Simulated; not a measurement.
# CH8N2OSi: molecular dynamics, part 2 of 3

Purpose: to follow the molecule's vibrations and see whether its bonds hold. The start is relaxed first. Runs: 100 steps of 0.5 fs under a Langevin thermostat at 400 K; 100 steps of 0.5 fs under a Nosé-Hoover thermostat at 200 K; 100 steps of 0.5 fs at constant energy (fourth-order Milne integrator), with velocities drawn for 2000 K. SMILES of the start: CO[SiH](N)N.

RKS PBE0-D4/STO-3G.

## 7. Snapshots as a file

Extended XYZ, with forces in eV/Å:

```xyz
13
time_fs=6.0 T=206 dE=0.2759
Si   -0.033   -0.044   -0.144    1.698   -0.397   -1.298
H    -0.286   -0.123    1.239   -0.538   -0.009    0.989
N     1.726    0.215   -0.315    0.612   -1.049   -0.352
H     2.298   -0.670   -0.056   -1.135    1.200   -0.269
H     1.966    0.344   -1.341   -0.182   -0.032    0.536
O    -0.663    1.336   -0.957   -0.059   -0.885    0.404
C    -2.085    1.377   -0.745   -1.588    0.396   -1.075
H    -2.450    1.376    0.288    0.425    0.673    0.861
H    -2.416    2.297   -1.266   -0.206    0.084    0.505
H    -2.771    0.591   -1.165    1.111   -0.268   -0.525
N    -0.550   -1.586   -0.853    0.174    0.483    0.479
H    -1.496   -1.833   -0.493   -0.168   -0.189   -0.178
H    -0.636   -1.537   -1.890   -0.145   -0.007   -0.075
13
time_fs=12.5 T=228 dE=0.2865
Si   -0.024   -0.049   -0.174    2.016   -0.878    1.173
H    -0.222   -0.157    1.299   -0.349    0.115   -1.056
N     1.756    0.202   -0.352   -2.068    1.173   -0.138
H     2.298   -0.627   -0.106    0.410   -1.250    0.508
H     1.926    0.299   -1.366    0.402    0.199   -0.771
O    -0.676    1.312   -0.965   -0.303   -0.505    0.170
C    -2.099    1.383   -0.727   -1.279    1.254    0.465
H    -2.423    1.403    0.364    0.654    0.264   -0.803
H    -2.373    2.367   -1.193   -0.357   -0.593    0.480
H    -2.801    0.619   -1.163    0.959   -0.003   -0.314
N    -0.553   -1.586   -0.899   -0.430    0.226    0.111
H    -1.494   -1.843   -0.495    0.309   -0.042   -0.278
H    -0.728   -1.497   -1.937    0.036    0.042    0.453
13
time_fs=19.0 T=343 dE=0.3373
Si    0.005   -0.049   -0.191   -0.070   -1.216    0.457
H    -0.224   -0.148    1.261   -0.230   -0.042   -0.643
N     1.748    0.199   -0.388    0.840   -0.895   -1.242
H     2.333   -0.672   -0.079   -1.346    1.357   -0.586
H     1.890    0.230   -1.459    0.281   -0.090    1.284
O    -0.704    1.294   -0.966    0.153    0.285    0.017
C    -2.131    1.436   -0.701    2.310   -1.162   -0.333
H    -2.358    1.492    0.342   -0.476   -0.012    1.702
H    -2.381    2.369   -1.132   -0.969    1.672   -0.974
H    -2.709    0.630   -1.143   -0.738   -0.525   -0.415
N    -0.561   -1.576   -0.958    0.905    0.546    1.423
H    -1.448   -1.873   -0.534   -0.715   -0.380    0.658
H    -0.817   -1.497   -1.942    0.055    0.462   -1.347
13
time_fs=25.0 T=332 dE=0.3065
Si    0.022   -0.067   -0.195   -1.104    0.369   -2.250
H    -0.262   -0.145    1.169   -0.337   -0.306    1.450
N     1.730    0.186   -0.454    0.198    0.040   -0.358
H     2.287   -0.635   -0.095   -0.262    0.280   -0.278
H     1.852    0.171   -1.499    0.472   -0.061    0.275
O    -0.737    1.281   -0.976    1.324    0.383    0.126
C    -2.130    1.468   -0.684    0.380    0.609    0.544
H    -2.350    1.579    0.419   -0.090   -0.358   -0.658
H    -2.469    2.434   -1.159    0.242   -0.851    0.149
H    -2.679    0.622   -1.121   -0.991   -0.103    0.145
N    -0.545   -1.551   -0.998   -1.506   -0.779   -0.056
H    -1.442   -1.883   -0.526    0.866    0.177   -0.182
H    -0.866   -1.513   -2.020    0.807    0.601    1.093
13
time_fs=31.0 T=303 dE=0.3680
Si    0.028   -0.088   -0.223   -2.152    1.306   -0.300
H    -0.352   -0.173    1.194    0.413   -0.210   -0.445
N     1.706    0.171   -0.522   -0.472    0.927    1.457
H     2.226   -0.610   -0.117    0.855   -0.708    0.159
H     1.858    0.151   -1.521    0.633   -0.110   -1.634
O    -0.737    1.286   -0.976    0.789    0.450    0.095
C    -2.128    1.502   -0.670   -0.730   -1.362    0.917
H    -2.346    1.641    0.467    0.177   -0.375   -1.786
H    -2.528    2.406   -1.194    0.584   -0.218    0.188
H    -2.739    0.623   -1.084    0.189    0.956    0.883
N    -0.541   -1.526   -1.023    0.400   -0.314   -0.046
H    -1.362   -1.875   -0.531   -0.964   -0.702    0.447
H    -0.827   -1.483   -2.023    0.281    0.359    0.066
13
time_fs=37.5 T=382 dE=0.4478
Si    0.001   -0.092   -0.263   -1.746    0.961    1.658
H    -0.399   -0.216    1.197    0.758    0.005   -1.408
N     1.677    0.170   -0.560    2.622   -0.936   -1.262
H     2.230   -0.664   -0.165   -0.591    1.040   -0.418
H     1.919    0.119   -1.625   -0.683    0.154    1.935
O    -0.691    1.314   -0.953   -1.682    0.506   -0.220
C    -2.147    1.492   -0.666    1.655   -1.248   -1.962
H    -2.319    1.620    0.370   -0.418    0.608    2.156
H    -2.530    2.340   -1.232    0.314    0.929   -0.019
H    -2.848    0.697   -0.986    0.499   -0.706   -0.078
N    -0.548   -1.516   -1.030   -0.557   -1.041    0.309
H    -1.372   -1.916   -0.534    0.007   -0.159   -0.464
H    -0.780   -1.420   -2.032   -0.179   -0.112   -0.227
13
time_fs=44.0 T=300 dE=0.5094
Si   -0.047   -0.084   -0.297    1.419    0.733   -0.446
H    -0.371   -0.262    1.074    0.110    0.063    0.824
N     1.687    0.167   -0.605   -0.946    0.887    0.739
H     2.212   -0.626   -0.266    0.850   -1.499    1.462
H     1.969    0.099   -1.583   -0.454    0.533   -1.572
O    -0.663    1.359   -0.955   -2.532   -0.172   -0.336
C    -2.144    1.466   -0.712    0.781    1.003    1.712
H    -2.334    1.632    0.395    0.360    0.414   -0.815
H    -2.498    2.361   -1.263    0.188   -0.102    0.198
H    -2.910    0.687   -0.900    0.917   -0.821   -0.958
N    -0.580   -1.535   -1.031   -0.767   -0.686   -0.659
H    -1.428   -1.941   -0.564    0.249    0.098   -0.563
H    -0.783   -1.407   -2.053   -0.175   -0.452    0.414
13
time_fs=50.0 T=384 dE=0.3704
Si   -0.071   -0.070   -0.332    1.744    0.061   -1.544
H    -0.335   -0.267    1.024   -0.130    0.067    1.537
N     1.684    0.167   -0.632    0.845   -1.325    0.210
H     2.248   -0.684   -0.255   -1.091    1.280   -0.447
H     1.975    0.170   -1.659   -0.778    0.055    0.801
O    -0.694    1.405   -0.961   -0.092   -1.100   -0.434
C    -2.115    1.454   -0.732   -1.475   -0.555    0.804
H    -2.316    1.632    0.342   -0.120    0.202    0.248
H    -2.490    2.333   -1.265   -0.312    0.268   -0.321
H    -2.838    0.576   -0.968    1.677    0.922   -0.300
N    -0.628   -1.563   -1.054    0.273    0.591   -0.307
H    -1.476   -1.965   -0.604   -0.163    0.079   -0.332
H    -0.807   -1.413   -2.072   -0.378   -0.545    0.085
```

On run 1: Against a set 400 K the second half averages 334 K with a spread of 40 K; 33 meV/atom has gone into potential energy, and a thermostat that acts over some 50 fs has not made it up in 50 fs. The bonds all hold.

## 8. Run 2

100 steps of 0.5 fs under a Nosé-Hoover thermostat at 200 K, from the relaxed start.

input.yaml reads:

```yaml
crystal:
  periodic: [false, false, false]
  atoms:
    - { symbol: Si, position_ang: [-0.01842, -0.045398, -0.137216] }
    - { symbol: H, position_ang: [-0.390535, -0.108057, 1.260351] }
    - { symbol: "N", position_ang: [1.708752, 0.210292, -0.300947] }
    - { symbol: H, position_ang: [2.239966, -0.636639, -3.0e-06] }
    - { symbol: H, position_ang: [1.977876, 0.351348, -1.299768] }
    - { symbol: O, position_ang: [-0.660869, 1.326147, -0.94152] }
    - { symbol: C, position_ang: [-2.097141, 1.391511, -0.781799] }
    - { symbol: H, position_ang: [-2.425086, 1.461361, 0.277723] }
    - { symbol: H, position_ang: [-2.453269, 2.303131, -1.295977] }
    - { symbol: H, position_ang: [-2.636769, 0.530797, -1.233219] }
    - { symbol: "N", position_ang: [-0.547636, -1.568938, -0.820936] }
    - { symbol: H, position_ang: [-1.484269, -1.875406, -0.486891] }
    - { symbol: H, position_ang: [-0.596399, -1.582748, -1.860599] }
basis:
  gaussian: { orbitals: STO-3G }
hamiltonian:
  xc: pbe0
  dispersion: d4
md:
  timestep: 0.5
  n_steps: 100
  ensemble: nvt_nose_hoover
  temperature: 200.0
  initial_velocities: maxwell_boltzmann
  seed: 979420
```

Started as:

```sh
dft run input.yaml --threads 1 --pin off --max-ram 2048MiB --backend cpu --events-out ev --progress --plain --runs-dir out
```

Log (excerpt; [...] marks lines left out):

```text
Warning: RAYON_NUM_THREADS=1 ignored (pool sized by the plan → 1); use --threads N
[...]
Functional definition: PBE0
[...]
537 factors; integrals over basis functions are off by at most 1.1e-5 eV
[...]
mean field -13891.20404023 eV, -510.4923326821 hartree, gradient 5.4e-5 eV, S^2 0.000000; 0 other end points of the search recorded, 0 dependent functions left out
[...]
reference -13891.20406019 eV, -510.4923334156 hartree; 25, 25 occupied and 12, 12 virtual orbitals, 537 factors
[...]
md step    36: t =    18.00 fs  T =   119.2 K  F+E_penalty+E_count = -13891.30003534 eV  E_kin = 0.169426 eV  conserved = -13891.13254236 eV  (26 SCF iters)
[...]
md step    47: t =    23.50 fs  T =    67.1 K  F+E_penalty+E_count = -13891.22411084 eV  E_kin = 0.095430 eV  conserved = -13891.13202331 eV  (21 SCF iters)
md step    48: t =    24.00 fs  T =    75.3 K  F+E_penalty+E_count = -13891.23593891 eV  E_kin = 0.107060 eV  conserved = -13891.13233317 eV  (20 SCF iters)
```

## 9. The output, continued: dynamics from the start

The log, continued (excerpt; [...] marks lines left out):

```text
md step    49: t =    24.50 fs  T =    85.2 K  F+E_penalty+E_count = -13891.25031226 eV  E_kin = 0.121197 eV  conserved = -13891.13269782 eV  (20 SCF iters)
[...]
md step    62: t =    31.00 fs  T =   110.1 K  F+E_penalty+E_count = -13891.28382168 eV  E_kin = 0.156617 eV  conserved = -13891.13293624 eV  (26 SCF iters)
[...]
Atom 9 at    -2.734532     0.622126    -1.239867 Å, force     0.439580     0.326009     0.409815 eV/Å
Atom 10 at    -0.545785    -1.582833    -0.828461 Å, force    -0.387079     0.208787     0.906227 eV/Å
Atom 11 at    -1.542687    -1.713226    -0.485489 Å, force     0.572985    -0.107859    -0.559626 eV/Å
Atom 12 at    -0.608786    -1.500597    -1.856062 Å, force    -0.335864    -0.219207    -0.777301 eV/Å
Dipole moment:    -0.190650    -0.166651    -0.020597 e Å
```

Run time: 4.1 min. Hardware: 1 thread of Arm Neoverse V2, shared host; peak memory 0.1 GiB.

## 10. The trajectory

The trajectory, every 8 steps (energies from step 0):

```tsv
time (fs)	T (K)	potential energy change (meV/atom)	conserved energy change (meV/atom)
0.0	200	0.0	0.00
4.0	118	9.1	0.07
8.0	87	12.5	0.10
12.0	102	10.9	0.09
16.0	105	10.6	0.10
20.0	121	8.9	0.06
24.0	75	14.0	0.10
28.0	65	15.2	0.13
32.0	100	11.5	0.09
36.0	121	9.4	0.07
40.0	106	11.2	0.10
44.0	97	12.4	0.09
48.0	83	14.1	0.12
50.0	120	10.2	0.07
```

time (fs), T (K) and a bar:
```
      0.0        200 ##############################
      2.0        136 ###############
      4.5        119 ###########
      6.5         92 #####
      8.5         90 #####
     11.0         97 ######
     13.0        108 #########
     15.0        105 ########
     17.5        115 ##########
     19.5        124 ############
     21.5         90 #####
     24.0         75 #
     26.0         92 #####
     28.5         70 
     30.5        109 #########
     32.5         93 #####
     35.0        108 #########
     37.0        126 #############
     39.0        114 ##########
     41.5        101 #######
     43.5         98 ######
     45.5         92 #####
     48.0         83 ###
     50.0        120 ###########
```

## 11. Frames from the trajectory

Positions (Å) and forces (eV/Å):

```xyz
13
time_fs=6.0 T=100 dE=0.1429
Si   -0.034   -0.052   -0.132    1.369    0.356    0.041
H    -0.420   -0.200    1.270    0.105    0.323   -0.315
N     1.730    0.224   -0.304   -0.819   -0.146    0.137
H     2.256   -0.600    0.086   -0.084    0.210   -0.358
H     2.004    0.303   -1.320   -0.107   -0.247    0.507
O    -0.645    1.314   -0.966   -0.949    0.407    0.089
C    -2.093    1.391   -0.773   -0.544   -0.605    0.909
H    -2.399    1.380    0.318    0.329    0.223   -0.705
H    -2.539    2.309   -1.215    0.590   -0.107   -0.023
H    -2.662    0.530   -1.214    0.371    0.251   -0.104
N    -0.553   -1.540   -0.823   -1.139   -0.895    0.717
H    -1.513   -1.833   -0.511    0.599    0.069    0.033
H    -0.576   -1.653   -1.838    0.278    0.161   -0.928
13
time_fs=12.5 T=105 dE=0.1365
Si   -0.032   -0.053   -0.129    1.198    0.446   -0.509
H    -0.438   -0.194    1.253    0.054    0.329    0.030
N     1.727    0.237   -0.297   -0.672   -0.175    0.322
H     2.276   -0.551    0.110   -0.049   -0.192    0.324
H     2.015    0.197   -1.297   -0.167    0.175   -0.368
O    -0.648    1.308   -0.990   -0.369   -0.011    0.459
C    -2.092    1.375   -0.750    1.349    0.216   -0.920
H    -2.327    1.362    0.303   -0.532   -0.073    1.210
H    -2.464    2.320   -1.159   -0.128    0.291   -0.212
H    -2.619    0.556   -1.248   -0.514   -0.421   -0.166
N    -0.574   -1.529   -0.830    0.283   -0.335   -0.274
H    -1.507   -1.825   -0.501   -0.118   -0.276   -0.317
H    -0.481   -1.657   -1.861   -0.334    0.024    0.421
13
time_fs=19.0 T=124 dE=0.1114
Si   -0.015   -0.048   -0.134   -0.483    0.336   -0.270
H    -0.435   -0.071    1.254    0.076    0.012   -0.053
N     1.710    0.242   -0.287   -0.227   -0.169    0.101
H     2.248   -0.515    0.190    0.110   -0.097    0.029
H     1.957    0.138   -1.293    0.303    0.035   -0.231
O    -0.660    1.302   -1.003    0.553   -0.545    0.590
C    -2.070    1.362   -0.734   -0.784    0.430   -0.072
H    -2.351    1.333    0.364    0.170   -0.029   -0.792
H    -2.395    2.348   -1.138   -0.304   -0.324    0.185
H    -2.660    0.563   -1.269    0.232    0.404    0.405
N    -0.591   -1.528   -0.835    1.071   -0.118   -1.050
H    -1.510   -1.896   -0.584   -0.596   -0.102    0.311
H    -0.467   -1.655   -1.872   -0.121    0.166    0.848
13
time_fs=25.0 T=93 dE=0.1565
Si   -0.004   -0.040   -0.141   -1.512   -0.112   -0.020
H    -0.409    0.057    1.244    0.007   -0.351    0.041
N     1.693    0.240   -0.279    0.924   -0.448   -0.546
H     2.230   -0.485    0.263   -0.044    0.235   -0.319
H     1.973    0.105   -1.289    0.204    0.047    0.580
O    -0.661    1.286   -1.002    0.391    0.001    0.033
C    -2.060    1.363   -0.727   -1.017    0.332    0.112
H    -2.362    1.293    0.340    0.327    0.129    0.170
H    -2.436    2.334   -1.089    0.021    0.221   -0.057
H    -2.690    0.605   -1.226    0.093   -0.377   -0.364
N    -0.597   -1.533   -0.842    0.300   -0.061    0.624
H    -1.529   -1.930   -0.619    0.143    0.359    0.316
H    -0.475   -1.634   -1.854    0.162    0.024   -0.569
13
time_fs=31.0 T=110 dE=0.1342
Si   -0.010   -0.033   -0.150   -0.677   -0.559    0.448
H    -0.385    0.071    1.256    0.023   -0.397   -0.265
N     1.691    0.231   -0.278    0.767   -0.140   -0.115
H     2.238   -0.437    0.297    0.043   -0.100    0.359
H     2.077    0.085   -1.230   -0.102    0.143   -0.337
O    -0.655    1.272   -1.001   -0.587    0.982   -0.464
C    -2.077    1.372   -0.722    0.332   -0.209   -0.322
H    -2.292    1.288    0.353   -0.292   -0.030    0.401
H    -2.468    2.352   -1.050    0.191    0.037   -0.151
H    -2.666    0.588   -1.248   -0.066    0.071    0.078
N    -0.590   -1.538   -0.845    0.076    0.096    1.257
H    -1.544   -1.871   -0.562    0.595    0.279   -0.416
H    -0.470   -1.598   -1.863   -0.303   -0.173   -0.474
13
time_fs=37.5 T=125 dE=0.1166
Si   -0.023   -0.032   -0.157    1.283   -0.158    0.140
H    -0.371   -0.053    1.251   -0.079   -0.007   -0.107
N     1.710    0.215   -0.280   -0.817    0.186    0.539
H     2.234   -0.376    0.388    0.219   -0.151   -0.017
H     2.144    0.104   -1.208    0.065   -0.171   -0.364
O    -0.661    1.277   -1.010   -0.732    0.801   -0.128
C    -2.089    1.377   -0.716    0.323   -0.221    0.511
H    -2.289    1.286    0.401   -0.171    0.126   -1.068
H    -2.442    2.380   -1.054    0.015   -0.414    0.070
H    -2.670    0.579   -1.256    0.029    0.517    0.383
N    -0.567   -1.541   -0.832   -0.023   -0.555   -0.851
H    -1.542   -1.770   -0.566   -0.236   -0.127    0.155
H    -0.564   -1.592   -1.888    0.126    0.175    0.738
13
time_fs=44.0 T=97 dE=0.1611
Si   -0.020   -0.035   -0.162    1.429    0.170   -0.044
H    -0.390   -0.171    1.230   -0.025    0.402    0.055
N     1.718    0.201   -0.274   -0.415    0.053    0.226
H     2.267   -0.332    0.438   -0.177    0.086   -0.423
H     2.172    0.078   -1.206   -0.233   -0.103    0.335
O    -0.683    1.301   -1.021    0.336   -0.357    0.516
C    -2.084    1.380   -0.709   -0.381    0.555   -0.453
H    -2.376    1.312    0.340    0.232    0.061    0.884
H    -2.433    2.352   -1.065   -0.221    0.521   -0.120
H    -2.721    0.646   -1.209   -0.169   -0.696   -0.569
N    -0.550   -1.557   -0.824    0.058   -0.364   -1.125
H    -1.532   -1.702   -0.543   -0.693   -0.345    0.328
H    -0.620   -1.545   -1.876    0.260    0.017    0.391
13
time_fs=50.0 T=120 dE=0.1321
Si    0.000   -0.035   -0.167   -0.277   -0.021    0.117
H    -0.417   -0.153    1.218    0.118    0.401   -0.004
N     1.709    0.192   -0.263    0.494    0.175   -0.346
H     2.293   -0.314    0.427   -0.246   -0.074    0.194
H     2.156    0.014   -1.184   -0.236    0.120    0.031
O    -0.698    1.317   -1.021    0.669   -0.683    0.571
C    -2.100    1.395   -0.711   -1.106    0.306   -0.316
H    -2.363    1.358    0.378    0.200   -0.119   -0.330
H    -2.463    2.384   -1.081    0.094   -0.313    0.104
H    -2.735    0.622   -1.240    0.440    0.326    0.410
N    -0.546   -1.583   -0.829   -0.387    0.209    0.906
H    -1.543   -1.713   -0.485    0.573   -0.108   -0.560
H    -0.609   -1.501   -1.856   -0.336   -0.219   -0.777
```

On run 2: Against a set 200 K the second half averages 98 K with a spread of 15 K; 12 meV/atom has gone into potential energy, and a thermostat that acts over some 100 fs has not made it up in 50 fs. The conserved energy strays from its start by at most 0.14 meV/atom, 1.2 % of the mean kinetic energy, which is good for a step of 0.5 fs. No bond forms or breaks.

## 12. Run 3

100 steps of 0.5 fs at constant energy (fourth-order milne integrator), with velocities drawn for 2000 K, from the relaxed start.

Changes to input.yaml since step 8:

```diff
@@ -24,5 +24,5 @@
   n_steps: 100
-  ensemble: nvt_nose_hoover
-  temperature: 200.0
+  ensemble: nve_milne
+  temperature: 2000.0
   initial_velocities: maxwell_boltzmann
-  seed: 979420
+  seed: 994474
```

Started as:

```sh
dft run input.yaml --threads 1 --pin off --max-ram 2048MiB --backend cpu --events-out ev --progress --plain --runs-dir out
```

Log (excerpt; [...] marks lines left out):

```text
Warning: RAYON_NUM_THREADS=1 ignored (pool sized by the plan → 1); use --threads N
[...]
[... 1 set-up line as earlier in the session ...]
[...]
537 factors; integrals over basis functions are off by at most 1.1e-5 eV
[...]
mean field -13891.20404023 eV, -510.4923326821 hartree, gradient 5.4e-5 eV, S^2 0.000000; 0 other end points of the search recorded, 0 dependent functions left out
[...]
reference -13891.20406019 eV, -510.4923334156 hartree; 25, 25 occupied and 12, 12 virtual orbitals, 537 factors
[...]
md step    36: t =    18.00 fs  T =  1214.3 K  F+E_penalty+E_count = -13890.30116757 eV  E_kin = 1.726623 eV  conserved = -13888.57454472 eV  (26 SCF iters, 3 dispersion substeps)
[...]
md step    47: t =    23.50 fs  T =   835.5 K  F+E_penalty+E_count = -13889.76274021 eV  E_kin = 1.188017 eV  conserved = -13888.57472277 eV  (26 SCF iters, 3 dispersion substeps)
md step    48: t =    24.00 fs  T =   787.0 K  F+E_penalty+E_count = -13889.69381568 eV  E_kin = 1.119016 eV  conserved = -13888.57479935 eV  (26 SCF iters, 3 dispersion substeps)
```

## 13. More of the same log: dynamics from the start

The log, continued (excerpt; [...] marks lines left out):

```text
md step    49: t =    24.50 fs  T =   773.7 K  F+E_penalty+E_count = -13889.67484826 eV  E_kin = 1.100064 eV  conserved = -13888.57478424 eV  (26 SCF iters, 3 dispersion substeps)
[...]
md step    62: t =    31.00 fs  T =   717.7 K  F+E_penalty+E_count = -13889.59502698 eV  E_kin = 1.020481 eV  conserved = -13888.57454577 eV  (27 SCF iters, 3 dispersion substeps)
[...]
Atom 9 at    -2.437997     1.205013    -2.032306 Å, force     0.426754     0.296351    -0.440476 eV/Å
Atom 10 at    -0.614455    -1.497275    -0.758992 Å, force    -0.852397    -0.347185     2.251011 eV/Å
Atom 11 at    -1.456674    -2.010269    -0.308415 Å, force     1.333428     1.204074    -0.709490 eV/Å
Atom 12 at    -0.850607    -1.346031    -1.742165 Å, force    -0.410607    -0.151737    -1.091921 eV/Å
Dipole moment:    -0.469463    -0.396199    -0.126174 e Å
```

Run time: 4.1 min. Hardware: 1 thread of Arm Neoverse V2, shared host; peak memory 0.1 GiB.

## 14. The trajectory

One step in 6; energies are changes from step 0:

```tsv
time (fs)	T (K)	potential energy change (meV/atom)	total energy change (meV/atom)
0.0	2000	0.0	0.00
3.0	1219	85.4	-0.02
6.0	902	120.1	-0.03
9.0	967	112.9	-0.03
12.0	955	114.3	-0.02
15.0	1139	94.2	-0.04
18.0	1214	85.9	-0.02
21.0	1039	105.1	-0.01
24.0	787	132.6	-0.04
27.0	928	117.3	-0.02
30.0	682	144.1	-0.02
33.0	751	136.6	-0.04
36.0	988	110.6	-0.03
39.0	1206	86.9	-0.02
42.0	1149	93.1	-0.03
45.0	1217	85.6	-0.03
48.0	756	136.0	-0.02
50.0	707	141.5	-0.02
```

time (fs), T (K) and a bar:
```
      0.0       2000 ##############################
      2.0       1463 ##################
      4.5       1100 #########
      6.5        810 ###
      8.5        929 #####
     11.0        836 ###
     13.0       1160 ###########
     15.0       1139 ##########
     17.5       1210 ############
     19.5       1084 #########
     21.5       1021 #######
     24.0        787 ##
     26.0        952 ######
     28.5        705 
     30.5        700 
     32.5        741 #
     35.0        977 ######
     37.0        990 #######
     39.0       1206 ############
     41.5       1170 ###########
     43.5       1177 ###########
     45.5       1155 ###########
     48.0        756 #
     50.0        707
```

(Part 2 of 3 ends here.)
